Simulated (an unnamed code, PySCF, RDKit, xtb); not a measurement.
# Isomers of CH8N3V, a sample narrowed down

Which of a sample of isomers of CH8N3V is the most stable in the gas at 298.15 K, and what are its properties? The sample is small against all isomers, and the most stable one of this formula need not be in it. One structure proposed beforehand is put among the starts (marked given), to see whether the search confirms or beats it.

Plan: many cheap relaxations first (GFN2-xTB), then density-functional screening, relaxation at PBE0-D4/def2-SVP, vibrations (at GFN2-xTB) and a final energy. The numbers are computed, not measured.

1 further run of the same task is left out (set aside as unsound or not needed).

## (1) Drawing up candidates

Isomers were drawn by moving bonds and hydrogen atoms under normal valences; this is a sample, not all of them. O–O, O–halogen and N–halogen bonds and N–N–N chains are not drawn. That gives 1 candidate.

```
label                       SMILES     spin
 c979  [CH3][V](=[NH])([NH2])[NH2]  singlet
```

Candidates are built by distance geometry, with a force field where one applies, in up to four conformers (letters a to d). 6 more come from a given structure, shaken or with two atoms exchanged.

## (2) Cheap relaxation of all starts

All 8 starts are relaxed the same way. One of them, c289 (given structure with two atoms exchanged), in full:

File start.xyz:

```xyz
13
c289
C      0.867100     1.286900     1.298600
N      0.058100    -1.791800     1.337500
N      1.494300    -0.680000    -1.325900
N     -1.745300     0.079000    -0.475800
V      0.160300    -0.316400     0.253000
H     -1.773900     1.106400    -1.032800
H     -2.088800    -0.680700    -1.173500
H     -2.465200     0.208200     0.355300
H      0.385600    -1.700900     2.378100
H      1.727200     0.239700    -1.665800
H      0.828300    -1.131600    -2.047900
H      0.721900     2.145500     0.739100
H      1.850900     1.200900     1.375000
```

Launch:

```console
$ xtb start.xyz --gfn 2 --opt
```

Output, cut to the lines that bear on the results:

```text
* xtb version 6.7.1
[...]
          :  # basis functions                  34          :
[...]
          :  # electrons                        32          :
[...]
          :  Hamiltonian                  GFN2-xTB          :
[...]
          :  net charge                          0          :
          :  unpaired electrons                  0          :
[...]
   *** convergence criteria satisfied after 59 iterations ***
[...]
   *** GEOMETRY OPTIMIZATION CONVERGED AFTER 34 ITERATIONS ***
[...]
   *** convergence criteria satisfied after 3 iterations ***
[...]
         ::                     SUMMARY                     ::
         :::::::::::::::::::::::::::::::::::::::::::::::::::::
         :: total energy             -16.791977238220 Eh    ::
         :: gradient norm              0.000801533752 Eh/a0 ::
         :: HOMO-LUMO gap              2.293522225174 eV    ::
         ::.................................................::
         :: SCC energy               -16.999287833909 Eh    ::
         :: -> isotropic ES            0.047049884603 Eh    ::
         :: -> anisotropic ES          0.016615384534 Eh    ::
         :: -> anisotropic XC          0.001504889266 Eh    ::
         :: -> dispersion             -0.006786212501 Eh    ::
         :: repulsion energy           0.207310595688 Eh    ::
         :: add. restraining           0.000000000000 Eh    ::
         :: total charge               0.000000000000 e     ::
         :::::::::::::::::::::::::::::::::::::::::::::::::::::
[...]
        16        2.0000           -0.3040969              -8.2749 (HOMO)
        17                         -0.2198115              -5.9814 (LUMO)
[...]
          | TOTAL ENERGY              -16.791977238220 Eh   |
          | GRADIENT NORM               0.000801533752 Eh/α |
          | HOMO-LUMO GAP               2.293522225174 eV   |
           -------------------------------------------------
[...]
```

## (3) The minima found

8 of the 8 relaxations converged; the search merged 3 into others by its test of bonds and energy. 5 distinct structures remain:

```
label    start                  SMILES after     spin  energy (kcal/mol)
 c569  altered  [NH2][C]1([NH2])[NH][VH3]1 ‡  singlet                0.0
 c624  altered  [CH3][N]1([NH2])[NH][VH2]1 ‡  singlet               33.5
c979a    given   [CH3][V](=[NH])([NH2])[NH2]  singlet               41.5
 c289  altered  [CH2][V]([NH])([NH2])[NH3] ‡  singlet               77.6
 c739  altered   [CH3][V](=[NH])([NH2])[NH2]  triplet               93.7
```

‡ marks the bonded skeleton alone, with all bonds drawn single: no Lewis structure was assigned that passes a check against the bond lengths.

GFN2-xTB has no spin polarisation, so it can't rank spin states and is rough for open shells.

## (4) Screening with a density functional

A choice of the minima (the low ones first, few conformers of a pattern, up to a cap) and the lowest that fell apart get a single point at r2SCAN-D4/def2-SVP on the tight-binding geometry, and one at HF/STO-3G for comparison. Some singlets are also tried as triplets at the same geometry (label ending in t). The first, c979a:

File input.yaml:

```yaml
basis:
  gaussian:
    orbitals: def2-SVP
crystal:
  periodic: [false, false, false]
  atoms:
    - {symbol: C, position_ang: [-1.553064, 0.166238, -0.305325]}
    - {symbol: "N", position_ang: [0.257145, -1.384034, 1.132016]}
    - {symbol: "N", position_ang: [1.079653, -0.654397, -1.378610]}
    - {symbol: "N", position_ang: [0.809250, 1.298222, 1.069674]}
    - {symbol: V, position_ang: [0.406888, -0.139799, 0.154393]}
    - {symbol: H, position_ang: [-1.597915, 1.016820, -0.995393]}
    - {symbol: H, position_ang: [-2.006559, -0.696983, -0.797451]}
    - {symbol: H, position_ang: [-2.154483, 0.407823, 0.573906]}
    - {symbol: H, position_ang: [0.138179, -2.181542, 1.754861]}
    - {symbol: H, position_ang: [1.335003, 0.066524, -2.054617]}
    - {symbol: H, position_ang: [1.340677, -1.560854, -1.755083]}
    - {symbol: H, position_ang: [1.044554, 2.146791, 0.553409]}
    - {symbol: H, position_ang: [0.921171, 1.480389, 2.063121]}
hamiltonian:
  xc: r2scan
  dispersion: d4
scf:
  lower_state_search: "off"
output: {orbitals: {seedname: orbitals}}
```

Launch:

```console
$ dft run input.yaml --threads 2 --pin off --max-ram 6090MiB --events-out events.jsonl --progress --plain --runs-dir runs
```

Output, cut to the lines that bear on the results:

```text
Warning: RAYON_NUM_THREADS=2 ignored (pool sized by the plan → 2); use --threads N
Functional definition: r2SCAN
  name "r2SCAN"
[...]
1520 factors; their error is unknown
[...]
mean field -31315.13223797 eV, -1150.8098835865 hartree, gradient 1.2e-6 eV, S^2 0.000000; 0 other end points of the search recorded, 0 dependent functions left out
reference -31315.13225745 eV, -1150.8098843021 hartree; 29, 29 occupied and 98, 98 virtual orbitals, 1520 factors
Total energy: -31315.20362084 eV, -1150.8125068584 hartree
Checks for a lower state left out: stability, starts, cluster_reference, orbital_swaps, neighbouring_geometries, increment
```

It took 4.8 s on 2 threads of Arm Neoverse V2, shared host; peak memory 0.17 GiB.

Relative energies in kcal/mol, each column from its lowest structure that stays in one piece:

```
 label                        SMILES     spin  GFN2-xTB  HF/STO-3G  r2SCAN-D4/def2-SVP
 c979a   [CH3][V](=[NH])([NH2])[NH2]  singlet      41.5        0.0                 0.0
  c289  [CH2][V]([NH])([NH2])[NH3] ‡  singlet      77.6       91.2                26.9
 c289t  [CH2][V]([NH])([NH2])[NH3] ‡  triplet         –          –                77.0
 c569t  [NH2][C]1([NH2])[NH][VH3]1 ‡  triplet         –          –                96.0
c979at   [CH3][V](=[NH])([NH2])[NH2]  triplet         –          –                96.3
  c569  [NH2][C]1([NH2])[NH][VH3]1 ‡  singlet       0.0      171.2               106.1
  c624  [CH3][N]1([NH2])[NH][VH2]1 ‡  singlet      33.5      143.1               151.5
```

‡ marks the bonded skeleton alone, with all bonds drawn single: no Lewis structure was assigned that passes a check against the bond lengths.

## (5) Third filter: density-functional geometries

3 candidates are relaxed at PBE0-D4/def2-SVP (chosen among the lowest in one piece, with other spins of them). The first, c979a:

File input.yaml:

```yaml
crystal:
  periodic: [false, false, false]
  atoms:
    - symbol: C
      position_ang: [-1.553064, 0.166238, -0.305325]
    - symbol: N
      position_ang: [0.257145, -1.384034, 1.132016]
    - symbol: "N"
      position_ang: [1.079653, -0.654397, -1.378610]
    - symbol: N
      position_ang: [0.809250, 1.298222, 1.069674]
    - symbol: V
      position_ang: [0.406888, -0.139799, 0.154393]
    - symbol: H
      position_ang: [-1.597915, 1.016820, -0.995393]
    - symbol: H
      position_ang: [-2.006559, -0.696983, -0.797451]
    - symbol: H
      position_ang: [-2.154483, 0.407823, 0.573906]
    - symbol: H
      position_ang: [0.138179, -2.181542, 1.754861]
    - symbol: H
      position_ang: [1.335003, 0.066524, -2.054617]
    - symbol: H
      position_ang: [1.340677, -1.560854, -1.755083]
    - symbol: H
      position_ang: [1.044554, 2.146791, 0.553409]
    - symbol: H
      position_ang: [0.921171, 1.480389, 2.063121]
basis:
  gaussian: {orbitals: def2-SVP}
total_charge: 0
relax: {f_tol: 0.006}
hamiltonian: {xc: pbe0, dispersion: d4}
scf: {lower_state_search: "off"}
```

Launch:

```console
$ dft run input.yaml --threads 2 --pin off --max-ram 6090MiB --events-out events.jsonl --progress --plain --runs-dir runs
```

Output, cut to the lines that bear on the results:

```text
Warning: RAYON_NUM_THREADS=2 ignored (pool sized by the plan → 2); use --threads N
[...]
Functional definition: PBE0
  name "PBE0"
[...]
1476 factors; integrals over basis functions are off by at most 4.6e-4 eV
[...]
mean field -31305.87607078 eV, -1150.4697257164 hartree, gradient 5.5e-6 eV, S^2 0.000000; 0 other end points of the search recorded, 0 dependent functions left out
[...]
Atom 9 at     1.364490     0.058310    -2.112477 Å, force     0.000040     0.000112     0.000150 eV/Å
Atom 10 at     1.513560    -1.534280    -1.639432 Å, force     0.000330     0.000177    -0.000003 eV/Å
Atom 11 at     1.068432     2.202217     0.574536 Å, force     0.000071    -0.000093    -0.000151 eV/Å
Atom 12 at     1.108616     1.397585     2.035111 Å, force     0.000365     0.000004    -0.000202 eV/Å
Dipole moment:     0.326794     0.108105    -0.050252 e Å
Checks for a lower state left out: stability, starts, cluster_reference, orbital_swaps, neighbouring_geometries, increment
```

Run time: 48 s. Hardware: 2 threads of Arm Neoverse V2, shared host; peak memory 0.3 GiB.

Energy change by step (eV): 0.0000, -0.2154, -0.2485, -0.2538, -0.2567, -0.2562, -0.2583, -0.2580, -0.2586, -0.2586, -0.2587, -0.2587.

After the run. Bond lengths: C1–V5 2.031 Å, N2–V5 1.596 Å, N3–V5 1.824 Å, N4–V5 1.824 Å, C1–H6 1.105 Å, C1–H7 1.100 Å, C1–H8 1.100 Å, N2–H9 1.017 Å, N3–H10 1.019 Å, N3–H11 1.014 Å, N4–H12 1.019 Å, N4–H13 1.014 Å. Some angles: C1–V5–N2 104.2°, C1–V5–N3 106.8°, C1–V5–N4 106.8°, N2–V5–N3 109.5°, N2–V5–N4 109.5°, N3–V5–N4 119.0°, V5–C1–H6 107.3°, V5–C1–H7 110.7°, V5–C1–H8 110.7°, V5–N2–H9 173.7°.

## (6) Ranking at PBE0-D4/def2-SVP

| label | spin | r2SCAN-D4/def2-SVP (kcal/mol) | PBE0-D4/def2-SVP, relaxed (kcal/mol) | time |
| --- | --- | --- | --- | --- |
| c979a | singlet | 0.0 | 0.0 | 48 s |
| c289 | singlet | 26.9 | 26.6 | 48 s |
| c289t | triplet | 77.0 | 43.3 | 3.6 min |

c979a: Bond lengths: C1–V5 2.031 Å, N2–V5 1.596 Å, N3–V5 1.824 Å, N4–V5 1.824 Å, C1–H6 1.105 Å, C1–H7 1.100 Å, C1–H8 1.100 Å, N2–H9 1.017 Å, N3–H10 1.019 Å, N3–H11 1.014 Å, N4–H12 1.019 Å, N4–H13 1.014 Å. Some angles: C1–V5–N2 104.2°, C1–V5–N3 106.8°, C1–V5–N4 106.8°, N2–V5–N3 109.5°, N2–V5–N4 109.5°, N3–V5–N4 119.0°, V5–C1–H6 107.3°, V5–C1–H7 110.7°, V5–C1–H8 110.7°, V5–N2–H9 173.7°.

c289: Bond lengths: C1–V5 1.781 Å, N2–V5 1.619 Å, N3–V5 1.865 Å, N4–V5 2.120 Å, N4–H6 1.019 Å, N4–H7 1.020 Å, N4–H8 1.019 Å, N2–H9 1.017 Å, N3–H10 1.018 Å, N3–H11 1.017 Å, C1–H12 1.118 Å, C1–H13 1.096 Å. Some angles: C1–V5–N2 107.7°, C1–V5–N3 115.9°, C1–V5–N4 102.1°, N2–V5–N3 116.5°, N2–V5–N4 102.6°, N3–V5–N4 110.3°, V5–C1–H12 100.6°, V5–C1–H13 145.2°, V5–N2–H9 170.3°, V5–N3–H10 124.7°.

c289t: Bond lengths: C1–V5 2.037 Å, N2–V5 1.633 Å, N3–V5 1.863 Å, N4–V5 2.145 Å, N4–H6 1.020 Å, N4–H7 1.020 Å, N4–H8 1.020 Å, N2–H9 1.019 Å, N3–H10 1.018 Å, N3–H11 1.016 Å, C1–H12 1.108 Å, C1–H13 1.104 Å. Some angles: C1–V5–N2 109.9°, C1–V5–N3 115.4°, C1–V5–N4 89.6°, N2–V5–N3 116.7°, N2–V5–N4 104.0°, N3–V5–N4 117.7°, V5–C1–H12 127.9°, V5–C1–H13 122.9°, V5–N2–H9 156.3°, V5–N3–H10 124.9°.

## (7) Harmonic analysis of the finalists

The lowest few go on as finalists. In this search the thermal terms come from GFN2-xTB at its own nearest minimum. The first, c979a:

File start.xyz:

```xyz
13
c979a
C     -1.660999     0.167550    -0.317825
N      0.253030    -1.400200     1.143869
N      1.132253    -0.626501    -1.395012
N      0.862474     1.327076     1.053457
V      0.288904    -0.150999     0.151121
H     -1.696773     1.029184    -1.009263
H     -2.089391    -0.713994    -0.817640
H     -2.243808     0.404873     0.584651
H      0.119710    -2.195622     1.763807
H      1.364490     0.058310    -2.112477
H      1.513560    -1.534280    -1.639432
H      1.068432     2.202217     0.574536
H      1.108616     1.397585     2.035111
```

Launch:

```console
$ xtb start.xyz --gfn 2 --ohess tight
```

Output, cut to the lines that bear on the results:

```text
[...]
         ::                     SUMMARY                     ::
         :::::::::::::::::::::::::::::::::::::::::::::::::::::
         :: total energy             -16.849422557337 Eh    ::
         :: gradient norm              0.000505138958 Eh/a0 ::
         :: HOMO-LUMO gap              2.946993503176 eV    ::
         ::.................................................::
         :: SCC energy               -17.059345856340 Eh    ::
         :: -> isotropic ES            0.039414468524 Eh    ::
         :: -> anisotropic ES          0.012276635060 Eh    ::
         :: -> anisotropic XC          0.005503081544 Eh    ::
         :: -> dispersion             -0.006890973602 Eh    ::
         :: repulsion energy           0.209923299003 Eh    ::
         :: add. restraining           0.000000000000 Eh    ::
         :: total charge               0.000000000000 e     ::
         :::::::::::::::::::::::::::::::::::::::::::::::::::::
[...]
          | TOTAL ENERGY              -16.849422557407 Eh   |
          | TOTAL ENTHALPY            -16.744409664628 Eh   |
          | TOTAL FREE ENERGY         -16.787172612881 Eh   |
          | GRADIENT NORM               0.000505201236 Eh/α |
[...]
```

## (8) Zero-point energy and free-energy terms

As xtb prints them, at 298.15 K, with its own treatment of low modes:

```
label                        SMILES     spin  lowest mode (cm⁻¹)  zero-point (kcal/mol)  G − E (kcal/mol)
c979a   [CH3][V](=[NH])([NH2])[NH2]  singlet                 140                   59.4              39.1
 c289  [CH2][V]([NH])([NH2])[NH3] ‡  singlet                  72                   58.9              37.5
c289t  [CH2][V]([NH])([NH2])[NH3] ‡  triplet                  50                   57.8              35.9
```

‡ marks the bonded skeleton alone, with all bonds drawn single: no Lewis structure was assigned that passes a check against the bond lengths.

## (9) The final energy

Single points at CCSD(T)/def2-SVP on the refined geometries decide the order.

c979a, CCSD(T)/def2-SVP:

File input.yaml:

```yaml
crystal:
  periodic: [false, false, false]
  atoms:
    - {symbol: C, position_ang: [-1.660999, 0.167550, -0.317825]}
    - {symbol: N, position_ang: [0.253030, -1.400200, 1.143869]}
    - {symbol: N, position_ang: [1.132253, -0.626501, -1.395012]}
    - {symbol: "N", position_ang: [0.862474, 1.327076, 1.053457]}
    - {symbol: V, position_ang: [0.288904, -0.150999, 0.151121]}
    - {symbol: H, position_ang: [-1.696773, 1.029184, -1.009263]}
    - {symbol: H, position_ang: [-2.089391, -0.713994, -0.817640]}
    - {symbol: H, position_ang: [-2.243808, 0.404873, 0.584651]}
    - {symbol: H, position_ang: [0.119710, -2.195622, 1.763807]}
    - {symbol: H, position_ang: [1.364490, 0.058310, -2.112477]}
    - {symbol: H, position_ang: [1.513560, -1.534280, -1.639432]}
    - {symbol: H, position_ang: [1.068432, 2.202217, 0.574536]}
    - {symbol: H, position_ang: [1.108616, 1.397585, 2.035111]}
basis:
  gaussian: {orbitals: def2-SVP}
correlation: {method: ccsd_t, frozen_orbitals: {C: 1, H: 0, "N": 1, V: 5}}
```

Launch:

```console
$ dft run input.yaml --threads 2 --pin off --max-ram 6090MiB --events-out events.jsonl --progress --plain --runs-dir runs
```

Output, cut to the lines that bear on the results:

```text
Warning: RAYON_NUM_THREADS=2 ignored (pool sized by the plan → 2); use --threads N
Functional definition: HF
  name "HF"
[...]
1346 factors; integrals over basis functions are off by at most 1.2e-3 eV
[...]
mean field -31248.31679372 eV, -1148.3544612994 hartree, gradient 2.6e-6 eV, S^2 0.000000; 0 other end points of the search recorded, 0 dependent functions left out; unrestricted orbitals would lower it
9 core orbitals not correlated: weight in the atoms' cores, before any rotation towards them, 1.000 or more for the frozen orbitals, at most 0.000 for the correlated occupied ones
reference -31248.31679372 eV, -1148.3544612994 hartree; 20, 20 occupied and 98, 98 virtual orbitals, 1346 factors
second order -31.66038594 eV of doubles, -0.00000000 eV of singles
cycle   1  -27.57890182 eV  change     4.1e0 eV  update   4.0e-1
[...]
cycle  14  -30.60017743 eV  change    2.9e-5 eV  update   1.2e-5
perturbative correction -1.99897159 eV, -0.0734608511 hartree
Total energy: -31280.91594274 eV, -1149.5524579294 hartree
```

Wall time 45 s (2 threads of Arm Neoverse V2, shared host); peak memory 0.91 GiB.

## (10) c979a at MP2/def2-TZVPP

File input.yaml:

```yaml
basis:
  gaussian:
    orbitals: def2-TZVPP
crystal:
  periodic: [false, false, false]
  atoms:
    - {symbol: C, position_ang: [-1.660999, 0.167550, -0.317825]}
    - {symbol: "N", position_ang: [0.253030, -1.400200, 1.143869]}
    - {symbol: "N", position_ang: [1.132253, -0.626501, -1.395012]}
    - {symbol: N, position_ang: [0.862474, 1.327076, 1.053457]}
    - {symbol: V, position_ang: [0.288904, -0.150999, 0.151121]}
    - {symbol: H, position_ang: [-1.696773, 1.029184, -1.009263]}
    - {symbol: H, position_ang: [-2.089391, -0.713994, -0.817640]}
    - {symbol: H, position_ang: [-2.243808, 0.404873, 0.584651]}
    - {symbol: H, position_ang: [0.119710, -2.195622, 1.763807]}
    - {symbol: H, position_ang: [1.364490, 0.058310, -2.112477]}
    - {symbol: H, position_ang: [1.513560, -1.534280, -1.639432]}
    - {symbol: H, position_ang: [1.068432, 2.202217, 0.574536]}
    - {symbol: H, position_ang: [1.108616, 1.397585, 2.035111]}
correlation:
  method: mp2
  frozen_orbitals: {C: 1, H: 0, "N": 1, V: 5}
```

Launch:

```console
$ dft run input.yaml --threads 2 --pin off --max-ram 6090MiB --events-out events.jsonl --progress --plain --runs-dir runs
```

Output, cut to the lines that bear on the results:

```text
Warning: RAYON_NUM_THREADS=2 ignored (pool sized by the plan → 2); use --threads N
Functional definition: HF
  name "HF"
[...]
1831 factors; integrals over basis functions are off by at most 1.3e-3 eV
[...]
mean field -31258.96052248 eV, -1148.7456111167 hartree, gradient 2.4e-6 eV, S^2 0.000000; 0 other end points of the search recorded, 0 dependent functions left out; unrestricted orbitals would lower it
9 core orbitals not correlated: weight in the atoms' cores, before any rotation towards them, 1.000 or more for the frozen orbitals, at most 0.000 for the correlated occupied ones
reference -31258.96052248 eV, -1148.7456111167 hartree; 20, 20 occupied and 271, 271 virtual orbitals, 1831 factors
second order -40.69095510 eV of doubles, -0.00000000 eV of singles
Total energy: -31299.65147758 eV, -1150.2409761354 hartree
```

Run time: 19 s. Hardware: 2 threads of Arm Neoverse V2, shared host; peak memory 0.92 GiB.

## (11) c289 at CCSD(T)/def2-SVP

File input.yaml:

```yaml
crystal:
  periodic: [false, false, false]
  atoms:
    - {symbol: C, position_ang: [0.767968, 1.208828, 1.052134]}
    - {symbol: N, position_ang: [0.154496, -1.466079, 1.161179]}
    - {symbol: "N", position_ang: [1.246519, -0.553660, -1.440540]}
    - {symbol: "N", position_ang: [-1.741856, 0.200354, -0.336109]}
    - {symbol: V, position_ang: [0.282101, -0.230914, 0.122628]}
    - {symbol: H, position_ang: [-1.892862, 1.088188, -0.812232]}
    - {symbol: H, position_ang: [-2.199002, -0.535455, -0.874506]}
    - {symbol: H, position_ang: [-2.196020, 0.258375, 0.574473]}
    - {symbol: H, position_ang: [0.181403, -2.150877, 1.912015]}
    - {symbol: H, position_ang: [1.867701, 0.117832, -1.886370]}
    - {symbol: H, position_ang: [1.530195, -1.487488, -1.725662]}
    - {symbol: H, position_ang: [1.001825, 1.920048, 0.221651]}
    - {symbol: H, position_ang: [1.018034, 1.596048, 2.046238]}
basis:
  gaussian: {orbitals: def2-SVP}
correlation: {method: ccsd_t, frozen_orbitals: {C: 1, H: 0, "N": 1, V: 5}}
```

Launch:

```console
$ dft run input.yaml --threads 2 --pin off --max-ram 6090MiB --events-out events.jsonl --progress --plain --runs-dir runs
```

Output, cut to the lines that bear on the results:

```text
Warning: RAYON_NUM_THREADS=2 ignored (pool sized by the plan → 2); use --threads N
Functional definition: HF
  name "HF"
[...]
1346 factors; integrals over basis functions are off by at most 1.1e-3 eV
[...]
mean field -31247.25275113 eV, -1148.3153584553 hartree, gradient 2.3e-6 eV, S^2 0.000000; 0 other end points of the search recorded, 0 dependent functions left out; unrestricted orbitals would lower it
[...]
reference -31247.25275113 eV, -1148.3153584553 hartree; 20, 20 occupied and 98, 98 virtual orbitals, 1346 factors
second order -31.76321173 eV of doubles, -0.00000000 eV of singles
cycle   1  -27.90592153 eV  change     3.9e0 eV  update   3.8e-1
[...]
cycle  15  -30.80311864 eV  change   -2.8e-5 eV  update   1.5e-5
perturbative correction -1.96426942 eV, -0.0721855697 hartree
Total energy: -31280.02013918 eV, -1149.5195377558 hartree
```

It took 80 s on 2 threads of Arm Neoverse V2, shared host; peak memory 0.93 GiB.

The reference is strongly spin-contaminated for c289t (⟨S²⟩ 2.72), c289t (⟨S²⟩ 2.70), so the correlated energies there are unreliable.

For c979a, c289 the log finds that unrestricted Hartree-Fock orbitals lie lower, a sign to watch the closed-shell reference there.

(Continued in part 2 of 2.)
